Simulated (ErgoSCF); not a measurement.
# PBE/STO-3G run of PH3Te (SMILES P[TeH])

Aim: the vertical electron affinity of PH3Te at PBE/STO-3G, from 2 runs. 

The calculation is run with ErgoSCF 3.8.

6 further runs of the same task are left out: 1 that didn't finish, 5 set aside as unsound or not needed.

## 1. The molecule

PH3Te has 5 atoms, charge 0, and is taken as a singlet. SMILES: `P[TeH]`. Geometry: a GFN2-xTB relaxation, a rough one for these elements and not checked as a minimum. This is one conformer, not always the lowest.

Bond lengths: P1–Te2 2.433 Å, P1–H3 1.387 Å, P1–H4 1.387 Å, Te2–H5 1.639 Å. Angles: P1–Te2–H5 89.6°, Te2–P1–H3 96.0°, Te2–P1–H4 97.0°, H3–P1–H4 91.4°.

## 2. A single-point energy at PBE/STO-3G

Input file input.xyz:

```xyz
5

P     -0.776600    -0.469510    -0.070090
Te     1.220580     0.911900     0.081780
H     -0.781220    -0.863840     1.259270
H     -0.141710    -1.642050    -0.451940
H      0.478950     2.063510    -0.819010
```

The basis set STO-3G is read from a file made from the Basis Set Exchange's data (not shown).

The run is started by

```sh
$ ergo -m input.xyz -e 'set_nthreads("env")' -e 'tmpdir = "."' -e 'scf.max_number_of_iterations = 150' -e 'scf.output_mulliken_pop = 1' -e 'scf.use_diagonalization = 1' -e 'XC.type = "Turbo"' -e 'scf.convergence_threshold = 1e-06' -e 'basis = "STO-3G"' -e 'run "PBE"'
```

What it wrote, cut to the lines that bear on the results:

```text
[...]
INDF Weighted mixed functional:
[...]
INSC Energy   1 =      -7085.83817843526
[...]
INDE E_LUMO =          0.07146369333
[...]
INSC Energy  14 =      -6887.72088728886  ( diff     -0.000000000154614 )
[...]
RESC CONVERGED after  14 iterations.
RESC FINAL ENERGY:      -6887.72088728886
[...]
INSC SCF: dipole_moment_x [atomic units] =      -0.56811283
INSC SCF: dipole_moment_y [atomic units] =      -0.28280667
INSC SCF: dipole_moment_z [atomic units] =      -0.12067091
[...]
```

Run time: 11 s. Hardware: 1 thread of Intel Xeon at 2.50GHz (Skylake/Cascade Lake), shared host; peak memory 0.31 GiB.

## 3. The doublet anion

Input file mol.xyz:

```xyz
5
H3PTe
P     -0.776600    -0.469510    -0.070090
Te     1.220580     0.911900     0.081780
H     -0.781220    -0.863840     1.259270
H     -0.141710    -1.642050    -0.451940
H      0.478950     2.063510    -0.819010
```

The basis set STO-3G is read from a file made from the Basis Set Exchange's data (not shown).

The run is started by

```sh
$ ergo -m mol.xyz -e 'set_nthreads("env")' -e 'XC.type = "Turbo"' -e 'tmpdir = "."' -e 'charge = -1' -e 'scf.max_number_of_iterations = 150' -e 'spin_polarization = 1' -e 'scf.output_mulliken_pop = 1' -e 'scf.convergence_threshold = 1e-06' -e 'basis = "STO-3G"' -e 'scf.use_diagonalization = 1' -e 'run "PBE"'
```

What it wrote, cut to the lines that bear on the results:

```text
[...]
INDF Weighted mixed functional:
[...]
INSC Energy   1 =      -7152.96074579839
[...]
INDE E_LUMO =          0.38779890040
[...]
INSC Energy  22 =      -6887.50872159683  ( diff     -0.000000000040018 )
[...]
RESC CONVERGED after  22 iterations.
RESC FINAL ENERGY:      -6887.50872159683
RESC FINAL <S2> =          0.75114182369
[...]
INSC SCF: dipole_moment_x [atomic units] =      -1.38656928
INSC SCF: dipole_moment_y [atomic units] =      -0.95193117
INSC SCF: dipole_moment_z [atomic units] =      -0.15787293
[...]
```

It took 19 s on 1 thread of Intel Xeon at 2.50GHz (Skylake/Cascade Lake), shared host; peak memory 0.31 GiB.

## 4. Outcome

Level: PBE/STO-3G.

| quantity | value |
| --- | --- |
| singlet PH3Te: total energy | -6887.72089 Eh |
| singlet PH3Te: dipole moment | 1.64 D |
| doublet anion: total energy | -6887.50872 Eh |
| doublet anion: ⟨S²⟩ | 0.751 |
| vertical electron affinity (to the doublet anion) | -5.773 eV |

**Reading.** The anion lies 5.77 eV (557 kJ/mol) above the neutral: the electron isn't bound at this level, and such a value depends on the basis. Without diffuse functions anions come out too high. In a minimal basis such a difference can be off by several eV, whatever the method. Relativity is left out (singlet PH3Te) although the molecule holds a heavy atom. Mulliken charges (doublet anion) run from -0.54 on Te2 to -0.01 on P1; they depend strongly on the basis. Relativity is left out (doublet anion) although the molecule holds a heavy atom.
